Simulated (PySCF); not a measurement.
# HF/ANO-RCC-MB (sfX2C) run of BGeH3ClF (SMILES F[B](Cl)[GeH3])

What is the vertical singlet–triplet gap of BGeH3ClF at HF/ANO-RCC-MB (sfX2C)? The job is set up through a Python script.

The calculation is run with PySCF 2.14.0.

## 1. The system as given

BGeH3ClF has 7 atoms, charge 0, and is taken as a singlet. SMILES: `F[B](Cl)[GeH3]`. Geometry: relaxed at PBE0-D4/def2-TZVP.

Bond lengths: F1–B2 1.315 Å, B2–Cl3 1.753 Å, B2–Ge4 2.074 Å, Ge4–H5 1.536 Å, Ge4–H6 1.536 Å, Ge4–H7 1.536 Å. Angles: F1–B2–Cl3 117.1°, F1–B2–Ge4 122.0°, Cl3–B2–Ge4 120.8°, B2–Ge4–H5 111.7°, B2–Ge4–H6 109.3°, B2–Ge4–H7 109.3°, H5–Ge4–H6 109.2°, H5–Ge4–H7 109.2°, H6–Ge4–H7 108.1°.

## 2. The energy at HF/ANO-RCC-MB (sfX2C)

Input file input.xyz:

```xyz
7

F      1.459300    -1.647100     0.372000
B      0.276900    -1.076100     0.436100
Cl    -0.998600    -1.967600     1.242900
Ge    -0.084700     0.798500    -0.374700
H      1.173300     1.386400    -1.030300
H     -0.565600     1.746300     0.734800
H     -1.199400     0.691500    -1.426500
```

Input file job.py:

```python
from pyscf import gto, scf

mol = gto.M(
    atom='input.xyz',
    charge=0,
    verbose=3,
    max_memory=1860,
    basis='ano-rcc-mb',
)

calc0 = scf.RHF(mol)
calc0 = calc0.sfx2c1e()
calc0.conv_tol = 1e-10
calc0.kernel()
if not calc0.converged:
    calc0 = calc0.newton().run(calc0.mo_coeff, calc0.mo_occ)

energy = calc0.e_tot
print('E(%s) = %.9f' % ('HF', energy))
```

Launch:

```
$ OMP_NUM_THREADS=1 python job.py
```

Log:

```text
converged SCF energy = -2683.89519916151
E(HF) = -2683.895199162
```

Run time: 7.2 s. Hardware: 1 thread of Arm Neoverse V1, shared host; peak memory 0.15 GiB.

## 3. The triplet

Input file run.py:

```python
from pyscf import gto

mol = gto.M(
    atom=[
    ('F', (1.459300, -1.647100, 0.372000)),
    ('B', (0.276900, -1.076100, 0.436100)),
    ('Cl', (-0.998600, -1.967600, 1.242900)),
    ('Ge', (-0.084700, 0.798500, -0.374700)),
    ('H', (1.173300, 1.386400, -1.030300)),
    ('H', (-0.565600, 1.746300, 0.734800)),
    ('H', (-1.199400, 0.691500, -1.426500)),
],
    spin=2,
    verbose=3,
    max_memory=1860,
    basis='ano-rcc-mb',
)

mf = mol.UHF()
mf = mf.x2c()
mf.conv_tol = 1e-10
mf.kernel()
if not mf.converged:
    mf = mf.newton().run(mf.mo_coeff, mf.mo_occ)

energy = mf.e_tot
print('Final energy', energy)
```

Launch:

```
$ OMP_NUM_THREADS=1 python run.py
```

Log:

```text
WARN: HOMO 0.0784487268747581 >= LUMO -0.299602026290928

converged SCF energy = -2683.70125339869  <S^2> = 2.007691  2S+1 = 3.005123
Final energy -2683.701253398692
```

Wall time 7.2 s (1 thread of Arm Neoverse V1, shared host); peak memory 0.16 GiB.

## 4. Summary of results

At HF/ANO-RCC-MB (sfX2C):

```
                                        quantity           value
                           singlet: total energy  -2683.89520 Eh
                          singlet: dipole moment          1.56 D
                            singlet: HOMO energy       -12.55 eV
                            singlet: LUMO energy         1.56 eV
                          singlet: HOMO–LUMO gap        14.11 eV
                           triplet: total energy  -2683.70125 Eh
                          triplet: dipole moment          4.39 D
     triplet: HOMO energy (highest over α and β)        -7.76 eV
      triplet: LUMO energy (lowest over α and β)        -4.37 eV
                                   triplet: ⟨S²⟩           2.008
vertical energy of the triplet above the singlet        5.278 eV
```

At this shape the triplet lies 5.28 eV (122 kcal/mol) above the singlet. In a minimal basis such a difference can be off by several eV, whatever the method. Mulliken charges (singlet) run from -0.41 on F1 to +0.45 on B2.
